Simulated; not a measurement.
# 40-atom supercell of perovskite SrTiO3

What do PBEsol, HSE06 and r²SCAN give for the perfect crystal in this cell, and at what cost?

Method: density functional theory, PAW datasets, plane waves.

## Step 1: Starting point

40 atoms (8 Sr, 8 Ti, 24 O); a = 7.783 Å, b = 7.783 Å, c = 7.783 Å, α = 90.00°, β = 90.00°, γ = 90.00°.

Plan of the steps: (2) PBEsol cell relaxation at the single k point (¼, ¼, ¼), on 1 × NVIDIA H100 80GB HBM3 with 2 threads of AMD EPYC 7R13; (3) HSE06 single point at the Γ point alone, on 1 × NVIDIA H100 80GB HBM3 with 2 threads of AMD EPYC 7R13; (4) r²SCAN single point at the Γ point alone, on 2 threads of AMD EPYC 7R13.

## Step 2: Relaxing cell and atoms with PBEsol

in.yaml

```yaml
crystal:
  lattice:
    - [7.782821, 0.000000, 0.000000]
    - [0.000000, 7.782821, 0.000000]
    - [0.000000, 0.000000, 7.782821]
  atoms:
    - { symbol: Sr, position: [0.000000, 0.000000, 0.000000] }
    - { symbol: Sr, position: [0.000000, 0.000000, 0.500000] }
    - { symbol: Sr, position: [0.000000, 0.500000, 0.000000] }
    - { symbol: Sr, position: [0.000000, 0.500000, 0.500000] }
    - { symbol: Sr, position: [0.500000, 0.000000, 0.000000] }
    - { symbol: Sr, position: [0.500000, 0.000000, 0.500000] }
    - { symbol: Sr, position: [0.500000, 0.500000, 0.000000] }
    - { symbol: Sr, position: [0.500000, 0.500000, 0.500000] }
    - { symbol: Ti, position: [0.250000, 0.250000, 0.250000] }
    - { symbol: Ti, position: [0.250000, 0.250000, 0.750000] }
    - { symbol: Ti, position: [0.250000, 0.750000, 0.250000] }
    - { symbol: Ti, position: [0.250000, 0.750000, 0.750000] }
    - { symbol: Ti, position: [0.750000, 0.250000, 0.250000] }
    - { symbol: Ti, position: [0.750000, 0.250000, 0.750000] }
    - { symbol: Ti, position: [0.750000, 0.750000, 0.250000] }
    - { symbol: Ti, position: [0.750000, 0.750000, 0.750000] }
    - { symbol: O, position: [0.250000, 0.250000, 0.000000] }
    - { symbol: O, position: [0.250000, 0.250000, 0.500000] }
    - { symbol: O, position: [0.250000, 0.750000, 0.000000] }
    - { symbol: O, position: [0.250000, 0.750000, 0.500000] }
    - { symbol: O, position: [0.750000, 0.250000, 0.000000] }
    - { symbol: O, position: [0.750000, 0.250000, 0.500000] }
    - { symbol: O, position: [0.750000, 0.750000, 0.000000] }
    - { symbol: O, position: [0.750000, 0.750000, 0.500000] }
    - { symbol: O, position: [0.000000, 0.250000, 0.250000] }
    - { symbol: O, position: [0.000000, 0.250000, 0.750000] }
    - { symbol: O, position: [0.000000, 0.750000, 0.250000] }
    - { symbol: O, position: [0.000000, 0.750000, 0.750000] }
    - { symbol: O, position: [0.500000, 0.250000, 0.250000] }
    - { symbol: O, position: [0.500000, 0.250000, 0.750000] }
    - { symbol: O, position: [0.500000, 0.750000, 0.250000] }
    - { symbol: O, position: [0.500000, 0.750000, 0.750000] }
    - { symbol: O, position: [0.250000, 0.000000, 0.250000] }
    - { symbol: O, position: [0.250000, 0.000000, 0.750000] }
    - { symbol: O, position: [0.250000, 0.500000, 0.250000] }
    - { symbol: O, position: [0.250000, 0.500000, 0.750000] }
    - { symbol: O, position: [0.750000, 0.000000, 0.250000] }
    - { symbol: O, position: [0.750000, 0.000000, 0.750000] }
    - { symbol: O, position: [0.750000, 0.500000, 0.250000] }
    - { symbol: O, position: [0.750000, 0.500000, 0.750000] }
  symmetry: { detect: false }
kpoints:
  mp_grid: { grid: [1, 1, 1], shift: [0.25, 0.25, 0.25] }
hamiltonian:
  xc: pbesol
scf:
  occupations: { method: fermi_dirac, width: 0.01 }
relax:
  f_tol: 0.03
  max_steps: 80
  escape_saddle: false
  adjacent_minimum: "off"
  cell: { fix: [shape] }
output:
  forces: true
  eigenvalues: true
  populations: true
  write_density: true
  write_potential: true
  elf: true
  volumetric_format: npy
```

The run is started by

```
$ dft run in.yaml --threads 2 --pin off --max-ram 30400MiB --runs-dir r --events-out ev --progress --plain --backend cuda --devices 0, --max-vram 18GiB
```

Standard output:

```text
Pseudopotentials: kind: paw
Functional definition: PBEsol
  exchange = pbesol_x
  correlation = pbesol_c
Crystal: 40 atoms, lattice volume = 471.423 Å³
Basis set: ecut = 420 eV, 9171 PW (Γ), exchange–correlation on 108×108×108 points (8 copies of the dense FFT grid, shifted against one another)
Bands: 200, of which v1, the nominal top of the filled ones, is band 160 counted from 1 (159 counted from 0)
Symmetry: 1 space group operations
k-points: 1
Non-local potential: Sr, projectors of the file, l = 0: 3, l = 1: 2, l = 2: 2
Non-local potential: Ti, projectors of the file, l = 0: 3, l = 1: 2, l = 2: 3, l = 3: 1
Non-local potential: O, projectors of the file, l = 0: 2, l = 1: 2, l = 2: 1
PAW form: soft (Blöchl's): semilocal exchange-correlation on the pseudo side does not see the compensation charge
PAW frozen core: Sr, regenerated for the run's functional, and the local potential with it (the file was generated under x = pbe(κ = 0.804, μ = 0.2195149727645171), c = pbe(β = 0.06672455060314922))
PAW frozen core: Ti, regenerated for the run's functional, and the local potential with it (the file was generated under x = pbe(κ = 0.804, μ = 0.2195149727645171), c = pbe(β = 0.06672455060314922))
PAW frozen core: O, regenerated for the run's functional, and the local potential with it (the file was generated under x = pbe(κ = 0.804, μ = 0.2195149727645171), c = pbe(β = 0.06672455060314922))
PAW one-centre angular grid: Sr, 110 points (default); XC on 64 Gauss nodes
PAW one-centre angular grid: Ti, 590 points (default); XC on 64 Gauss nodes
PAW one-centre angular grid: O, 110 points (default); XC on 64 Gauss nodes
Initial density: superposition of atomic densities (neutral atoms: chi_scale 0, normalization atom), corrected by the library's trained network
Initial wavefunctions: pseudopotential atomic-orbital guess
Functional: x = pbesol(κ = 0.804, μ = 0.12345679012345678), c = pbesol(β = 0.046)
SCF iter   1: F=—  HF=-61258.339084 eV  |F-HF|=—  |Δ(HF+E_count)|=         —  Δρ=1.76e-2  dr2=1.24e0  ethr=1.77e-3  ⟨swp⟩=7.0  Hψ=885  notcnv=0  defer=5
preconditioner: auto → Resta (q_TF=auto, 2.558 Å⁻¹)  ε∞=5.8  [insulator: Δε(μ)=2.426 eV  Ē_g=12.134 eV  σ=0.010 eV  W_gap=1.00  n_scr=146 (ndim 8)  ℏωp=26.5 eV  f_vac=0.000  D(μ)=0.00/eV (n_scr^D=0)  ε∞_Penn≈5.8]
SCF iter   2: F=—  HF=-61258.083781 eV  |F-HF|=—  |Δ(HF+E_count)|=   2.55e-1  Δρ=4.57e-3  dr2=1.09e-1  ethr=3.89e-4  ⟨swp⟩=2.0  Hψ=308  notcnv=0  defer=34
SCF iter   3: F=—  HF=-61258.066986 eV  |F-HF|=—  |Δ(HF+E_count)|=   1.68e-2  Δρ=1.37e-3  dr2=9.24e-3  ethr=3.41e-5  ⟨swp⟩=2.0  Hψ=244  notcnv=0  defer=34
SCF iter   4: F=—  HF=-61258.066272 eV  |F-HF|=—  |Δ(HF+E_count)|=   7.15e-4  Δρ=1.53e-4  dr2=7.47e-5  ethr=2.89e-6  ⟨swp⟩=3.0  Hψ=246  notcnv=0  defer=34
SCF iter   5: F=—  HF=-61258.065234 eV  |F-HF|=—  |Δ(HF+E_count)|=   1.04e-3  Δρ=3.32e-5  dr2=3.03e-6  ethr=2.34e-8  ⟨swp⟩=2.0  Hψ=317  notcnv=0  defer=34
SCF iter   6: F=—  HF=-61258.065237 eV  |F-HF|=—  |Δ(HF+E_count)|=   3.21e-6  Δρ=6.67e-6  dr2=1.88e-7  ethr=9.48e-10  ⟨swp⟩=2.0  Hψ=286  notcnv=0  defer=34
SCF iter   7: F=-61258.065237 eV  HF=-61258.065237 eV  |F-HF|=4.16e-9  |Δ(HF+E_count)|=   1.44e-7  Δρ=2.84e-6  dr2=3.12e-8  ethr=3.13e-11  ⟨swp⟩=19.0  Hψ=1956  notcnv=0
SCF 1 converged in 7 iterations: F = -61258.065237 eV  dr2 = 3.12e-8
relax step   1: F+E_penalty+E_count = -61258.06523714 eV  Δ(F+E_penalty+E_count) = +0.000e0 eV  max|allowed force component| = 5.843e-6 eV/Å  Δτ_max = 0.0000 Å  P = -0.076 GPa  Ω = 471.423 Å³  fix = [alpha, beta, gamma, b/a, c/a]  reactions: b/a +0.000, c/a +0.000 GPa; alpha +0.734, beta +0.734, gamma +0.734 GPa/rad  (7 SCF iters, dr2 threshold 1.00e-7 eV, accepted)
Crystal: 40 atoms, lattice volume = 471.245 Å³
Initial density: handed on by an earlier stage of this run
Initial wavefunctions: those handed on with the density
iter 1 solved again at ethr=3.85e-9 eV; its pass at ethr=3.10e-3 eV (dr2=1.23e-5 eV) is discarded
SCF iter   1: F=—  HF=-61258.067782 eV  |F-HF|=—  |Δ(HF+E_count)|=         —  Δρ=5.67e-5  dr2=1.09e-5  ethr=3.85e-9  ⟨swp⟩=2.0  Hψ=755  notcnv=0
preconditioner: auto → Resta (q_TF=auto, 2.558 Å⁻¹)  ε∞=5.7  [insulator: Δε(μ)=2.613 eV  Ē_g=12.225 eV  σ=0.010 eV  W_gap=1.00  n_scr=146 (ndim 8)  ℏωp=26.5 eV  f_vac=0.000  D(μ)=0.00/eV (n_scr^D=0)  ε∞_Penn≈5.7]
SCF iter   2: F=—  HF=-61258.065986 eV  |F-HF|=—  |Δ(HF+E_count)|=   1.80e-3  Δρ=1.19e-5  dr2=4.07e-7  ethr=3.42e-9  ⟨swp⟩=2.0  Hψ=359  notcnv=0
SCF iter   3: F=—  HF=-61258.065986 eV  |F-HF|=—  |Δ(HF+E_count)|=   4.51e-8  Δρ=5.15e-6  dr2=7.30e-8  ethr=1.27e-10  ⟨swp⟩=2.0  Hψ=237  notcnv=0
iter 4 did not close the SCF: its close was put off for the readings that it lacked (scf_convergence_deferred on its scf_iter line)
SCF iter   4: F=-61258.065986 eV  HF=-61258.065986 eV  |F-HF|=6.33e-10  |Δ(HF+E_count)|=   3.16e-8  Δρ=9.51e-7  dr2=2.29e-9  ethr=2.28e-11  ⟨swp⟩=2.0  Hψ=286  notcnv=0
iter 5 did not close the SCF: its close was put off for the readings that it lacked (scf_convergence_deferred on its scf_iter line)
SCF iter   5: F=-61258.065986 eV  HF=-61258.065986 eV  |F-HF|=1.09e-10  |Δ(HF+E_count)|=  9.39e-10  Δρ=2.90e-7  dr2=2.21e-10  ethr=1.00e-12  ⟨swp⟩=2.0  Hψ=296  notcnv=0
SCF iter   6: F=-61258.065986 eV  HF=-61258.065986 eV  |F-HF|=0.00e0  |Δ(HF+E_count)|=  2.26e-10  Δρ=4.74e-8  dr2=1.22e-11  ethr=1.00e-12  ⟨swp⟩=5.0  Hψ=947  notcnv=0
SCF 2 converged in 6 iterations: F = -61258.065986 eV  dr2 = 1.22e-11
relax step   2: F+E_penalty+E_count = -61258.06598645 eV  Δ(F+E_penalty+E_count) = -7.493e-4 eV  max|allowed force component| = 1.202e-5 eV/Å  Δτ_max = 0.0000 Å  P = -0.003 GPa  Ω = 471.245 Å³  energy of the carried Pulay correction = +7.048e-4 eV  fix = [alpha, beta, gamma, b/a, c/a]  reactions: b/a +0.000, c/a +0.000 GPa; alpha +0.735, beta +0.735, gamma +0.735 GPa/rad  (6 SCF iters, accepted) [...]
Initial wavefunctions: pseudopotential atomic-orbital guess (no wavefunctions were taken with the density)
iter 1 solved again at ethr=1.49e-7 eV; its pass at ethr=3.10e-3 eV (dr2=4.77e-4 eV) is discarded
SCF iter   1: F=—  HF=-61258.066277 eV  |F-HF|=—  |Δ(HF+E_count)|=         —  Δρ=1.38e-5  dr2=4.88e-7  ethr=1.49e-7  ⟨swp⟩=5.0  Hψ=1587  notcnv=0
preconditioner: auto → Resta (q_TF=auto, 2.558 Å⁻¹)  ε∞=5.7  [insulator: Δε(μ)=2.612 eV  Ē_g=12.225 eV  σ=0.010 eV  W_gap=1.00  n_scr=146 (ndim 8)  ℏωp=26.5 eV  f_vac=0.000  D(μ)=0.00/eV (n_scr^D=0)  ε∞_Penn≈5.7]
SCF iter   2: F=—  HF=-61258.065986 eV  |F-HF|=—  |Δ(HF+E_count)|=   2.90e-4  Δρ=6.46e-6  dr2=9.60e-8  ethr=1.52e-10  ⟨swp⟩=3.0  Hψ=428  notcnv=0
SCF iter   3: F=—  HF=-61258.065986 eV  |F-HF|=—  |Δ(HF+E_count)|=   3.52e-9  Δρ=4.30e-6  dr2=4.30e-8  ethr=3.00e-11  ⟨swp⟩=1.0  Hψ=200  notcnv=0
SCF iter   4: F=—  HF=-61258.065986 eV  |F-HF|=—  |Δ(HF+E_count)|=   4.26e-9  Δρ=2.62e-6  dr2=1.75e-8  ethr=1.34e-11  ⟨swp⟩=1.0  Hψ=200  notcnv=0
SCF iter   5: F=—  HF=-61258.065986 eV  |F-HF|=—  |Δ(HF+E_count)|=  2.04e-10  Δρ=2.15e-6  dr2=1.19e-8  ethr=5.48e-12  ⟨swp⟩=1.0  Hψ=200  notcnv=0
SCF iter   6: F=—  HF=-61258.065986 eV  |F-HF|=—  |Δ(HF+E_count)|=  7.28e-11  Δρ=2.03e-6  dr2=1.07e-8  ethr=3.72e-12  ⟨swp⟩=1.0  Hψ=200  notcnv=0
SCF iter   7: F=—  HF=-61258.065986 eV  |F-HF|=—  |Δ(HF+E_count)|=  2.18e-11  Δρ=1.95e-6  dr2=9.75e-9  ethr=3.33e-12  ⟨swp⟩=1.0  Hψ=200  notcnv=0
SCF iter   8: F=—  HF=-61258.065986 eV  |F-HF|=—  |Δ(HF+E_count)|=  1.38e-10  Δρ=1.57e-6  dr2=6.35e-9  ethr=3.05e-12  ⟨swp⟩=1.0  Hψ=200  notcnv=0
SCF iter   9: F=—  HF=-61258.065986 eV  |F-HF|=—  |Δ(HF+E_count)|=  1.89e-10  Δρ=4.68e-7  dr2=5.52e-10  ethr=1.98e-12  ⟨swp⟩=2.0  Hψ=205  notcnv=0
SCF iter  10: F=-61258.065986 eV  HF=-61258.065986 eV  |F-HF|=7.28e-12  |Δ(HF+E_count)|=  2.91e-11  Δρ=1.61e-8  dr2=1.14e-12  ethr=1.00e-12  ⟨swp⟩=6.0  Hψ=861  notcnv=0
SCF 3 converged in 10 iterations: F = -61258.065986 eV  dr2 = 1.14e-12
relax step   3: F+E_penalty+E_count = -61258.06598645 eV  Δ(F+E_penalty+E_count) = +1.310e-10 eV  max|allowed force component| = 1.203e-5 eV/Å  Δτ_max = 0.0000 Å  P = -0.006 GPa  Ω = 471.245 Å³  fix = [alpha, beta, gamma, b/a, c/a]  reactions: b/a +0.000, c/a +0.000 GPa; alpha +0.735, beta +0.735, gamma +0.735 GPa/rad  stress off target by 5.92e-3 GPa on what of the cell is left free  SCF on the b [...]
SCF converged after 10 iterations
Free energy (F): -61258.065986 eV
Harris-Foulkes:  -61258.065986 eV  (|F-HF|=7.28e-12)
Internal energy: -61258.065986 eV  (E = F + TS)
E sigma→0 (E₀):  -61258.065986 eV
Fermi energy:    11.115967 eV
--- Per-component energies (eV) ---
  E_band       = -1615.356653
  E_kinetic    = 8369.805527
  E_local      = -18935.793359  (includes V_loc(G=0)·N_el)
  E_nonlocal   = 2812.292797
  E_hartree    = 6604.857121
  E_xc         = -3928.412863
  E_vxc        = -4552.466227  (∫ρ·V_xc dr)
  E_paw        = -32969.789600  (= ΣΔE_a)
  E_vpaw       = -2518.970241  (= ΣTr[D̂ρ^β])
  E_aug_tail   = 0.060712  (compensation charges beyond the density's cutoff)
  E_ewald      = -23214.123085
  E_core_change = 3.036764  (= ΣΔE_core)
  E_smearing   = -0.000000  (= −TS)
  E_closure    = 0.000000  (closes the sum)
  Σ components = -61258.065986   (vs F -61258.065986, Δ=0.00e0)
--- Forces (eV/Å), atoms counted from 1 ---
  atom   1  Sr    -0.00000738    -0.00000046    -0.00000010
  atom   2  Sr    -0.00000095     0.00000031     0.00000070
  atom   3  Sr    -0.00001018     0.00000106     0.00000592
  atom   4  Sr    -0.00000369     0.00000043    -0.00000526
  atom   5  Sr     0.00000812    -0.00001025     0.00000586
  atom   6  Sr     0.00000180    -0.00000935    -0.00000496
  atom   7  Sr     0.00001093     0.00001058     0.00001156
  atom   8  Sr     0.00000437     0.00000993    -0.00001082
  atom   9  Ti    -0.00000080     0.00000312     0.00000424
  atom  10  Ti    -0.00001180    -0.00000640    -0.00000479
  atom  11  Ti     0.00001203    -0.00000356     0.00000288
  atom  12  Ti     0.00000547     0.00000580    -0.00000320
  atom  13  Ti    -0.00000029     0.00000659    -0.00000605
  atom  14  Ti     0.00001015    -0.00000152     0.00000523
  atom  15  Ti    -0.00001149    -0.00000700    -0.00000684
  atom  16  Ti    -0.00000568     0.00000114     0.00000612
  atom  17  O      0.00000228     0.00000067    -0.00000298
  atom  18  O      0.00000240     0.00000056     0.00000237
  atom  19  O     -0.00000254    -0.00000028    -0.00000354
  atom  20  O     -0.00000255    -0.00000045     0.00000383
  atom  21  O     -0.00000116    -0.00000050    -0.00000265
  atom  22  O     -0.00000114    -0.00000041     0.00000072
  atom  23  O      0.00000197     0.00000063    -0.00000325
  atom  24  O      0.00000177     0.00000056     0.00000268
  atom  25  O      0.00000092    -0.00000120    -0.00000017
  atom  26  O      0.00000096     0.00000120     0.00000060
  atom  27  O      0.00000472     0.00000135    -0.00000015
  atom  28  O      0.00000373    -0.00000110     0.00000018
  atom  29  O     -0.00000355    -0.00000107    -0.00000011
  atom  30  O     -0.00000548     0.00000148     0.00000056
  atom  31  O     -0.00000078     0.00000117     0.00000005
  atom  32  O     -0.00000314    -0.00000106     0.00000017
  atom  33  O     -0.00000169     0.00000266    -0.00000143
  atom  34  O      0.00000127     0.00000143     0.00000160
  atom  35  O     -0.00000138    -0.00000306    -0.00000146
  atom  36  O      0.00000134    -0.00000238     0.00000152
  atom  37  O      0.00000141     0.00000338     0.00000121
  atom  38  O     -0.00000058     0.00000177    -0.00000080
  atom  39  O      0.00000141    -0.00000334     0.00000133
  atom  40  O     -0.00000075    -0.00000241    -0.00000084
  max |Σ_I F_I| component: 9.53e-8 eV/Å
--- Stress (GPa, compression-positive) ---
       -0.005923      -0.735196      -0.735196
       -0.735196      -0.005923      -0.735196
       -0.735196      -0.735196      -0.005923
  P = ⅓ Tr σ = -0.0059 GPa (-0.059 kbar)
--- Band table (eV) ---
  k-point 0: bands = [... 148 lower levels ..., "8.9583", "9.0158", "9.0158", "9.0158", "9.2444", "9.2444", "9.5857", "9.5857", "9.6907", "9.6907", "9.6907", "9.8099", "12.4221", "12.5174", "12.5174", "12.5917", "12.5917", "12.5917", "13.6501", "13.6501", "13.6501", "13.6593", "13.6593", "13.6593", ... 28 higher levels ...]
--- Relaxed structure (2 steps of the walk, 2 accepted, 1 SCFs on fresh bases) ---
  F+E_penalty+E_count = -61258.06598645 eV   max|allowed force component| = 1.203e-5 eV/Å   (the final SCF, on the basis selected at the relaxed cell)
  cell:  # Å, volume = 471.2449 Å³
    - [7.7818388119403155, 0.0, 0.0]
    - [0.0, 7.7818388119403155, 0.0]
    - [0.0, 0.0, 7.7818388119403155]
  atoms:
    - { symbol: Sr, position: [1.0036844820092466e-7, -1.5619771243526363e-8, 2.301024602518826e-8] }
    - { symbol: Sr, position: [-1.1135736980907164e-8, -3.0371783795071336e-8, 0.49999996230082266] }
[... 38 atoms left out; the next input holds them all, rounded ...]
--- Löwdin populations: 40 sites ---
  site symbol       q [e]
     0     Sr      8.2747
     1     Sr      8.2747
     2     Sr      8.2747
     3     Sr      8.2747
     4     Sr      8.2747
     5     Sr      8.2747
     6     Sr      8.2747
     7     Sr      8.2747
     8     Ti     10.8386
     9     Ti     10.8386
    10     Ti     10.8386
    11     Ti     10.8386
    12     Ti     10.8386
    13     Ti     10.8386
    14     Ti     10.8386
    15     Ti     10.8386
    16      O      6.8526
    17      O      6.8526
    18      O      6.8526
    19      O      6.8526
    20      O      6.8526
    21      O      6.8526
    22      O      6.8526
    23      O      6.8526
    24      O      6.8526
    25      O      6.8526
    26      O      6.8526
    27      O      6.8526
    28      O      6.8526
    29      O      6.8526
    30      O      6.8526
    31      O      6.8526
    32      O      6.8526
    33      O      6.8526
    34      O      6.8526
    35      O      6.8526
    36      O      6.8526
    37      O      6.8526
    38      O      6.8526
    39      O      6.8526
  spilling = 0.008219 (of n_electrons = 320.000000)
```

It took 10 s on 1 × NVIDIA H100 80GB HBM3 with 2 threads of AMD EPYC 7R13, shared host; peak host memory 1.1 GiB.

Recorded steps of the relaxation (solves on a freshly chosen basis count as rows, and their energies jump a little):

| accepted step | energy change (eV) | largest force component (eV/Å) | SCF cycles | pressure (GPa) |
| --- | --- | --- | --- | --- |
| 1 | 0.000 | 0.000 | 7 | -0.08 |
| 2 | -0.001 | 0.000 | 6 | 0.00 |
| 3 | -0.001 | 0.000 | 10 | -0.01 |

|  | before | after | change |
| --- | --- | --- | --- |
| a (Å) | 7.783 | 7.782 | -0.01 % |
| b (Å) | 7.783 | 7.782 | -0.01 % |
| c (Å) | 7.783 | 7.782 | -0.01 % |
| volume (Å³/atom) | 11.786 | 11.781 | -0.04 % |

Bond lengths by pair after relaxation (within a distance cut, which drops stretched bonds):

```
pair  count  mean (Å)  spread (Å)  least   most
O–Sr     96     2.751       0.000  2.751  2.751
O–Ti     48     1.945       0.000  1.945  1.945
```

At the single k point (¼, ¼, ¼) the filled levels end at 9.810 eV and the empty ones begin at 12.422 eV, a spacing of 2.61 eV.

Density in a lattice plane of the grid's cell (edges 7.78 and 7.78 Å, at 0.250 of the third edge), which holds Ti and O.

Ten even steps from '0' (0.04 e/Å³) to '9' (10.01 e/Å³):
```
000002420000000002420000
000000100000000000100000
000000100000000000100000
421015751012421015751012
751028982015751028982015
421015751012421015751012
000000100000000000100000
000000100000000000100000
000002420000000002420000
000015751000000015751000
000002420000000002420000
000000100000000000100000
000000100000000000100000
421015751012421015751012
751028982015751028982015
421015751012421015751012
000000100000000000100000
000000100000000000100000
000002420000000002420000
000015751000000015751000
```
Columns run along the first of these edges and rows up along the second, over one cell in 24 and 20 even steps from the bottom left corner. Atoms in the plane (fractional): Ti at (0.25, 0.25), Ti at (0.25, 0.75), Ti at (0.75, 0.25), Ti at (0.75, 0.75), O at (0.25, 1.00), O at (0.25, 0.50), O at (0.75, 0.00), O at (0.75, 0.50), O at (0.00, 0.25), O at (0.00, 0.75), O at (0.50, 0.25), O at (0.50, 0.75).

ELF in the same plane.

Ten even steps from '0' (-0.02) to '9' (0.81):
```
001699899610001699899610
431157775113431157775113
995113431159995113431159
899257675299899257675299
279274047297279274047297
899257675299899257675299
995113431159995113431159
431157775113431157775113
001699899610001699899610
002797279720002797279720
001699899610001699899610
431157775113431157775113
995113431159995113431159
899257675299899257675299
279274047297279274047297
899257675299899257675299
995113431159995113431159
431157775113431157775113
001699899610001699899610
002797279720002797279720
```
Columns run along the first of these edges and rows up along the second, over one cell in 24 and 20 even steps from the bottom left corner. Atoms in the plane (fractional): Ti at (0.25, 0.25), Ti at (0.25, 0.75), Ti at (0.75, 0.25), Ti at (0.75, 0.75), O at (0.25, 1.00), O at (0.25, 0.50), O at (0.75, 0.00), O at (0.75, 0.50), O at (0.00, 0.25), O at (0.00, 0.75), O at (0.50, 0.25), O at (0.50, 0.75).

Both are smooth fields of the valence electrons: close to the nuclei they are not physical.

The highest ELF values outside the cores: 0.83 in the shell around O, 0.6 Å from O.

(Part 1 of 3 ends here.)
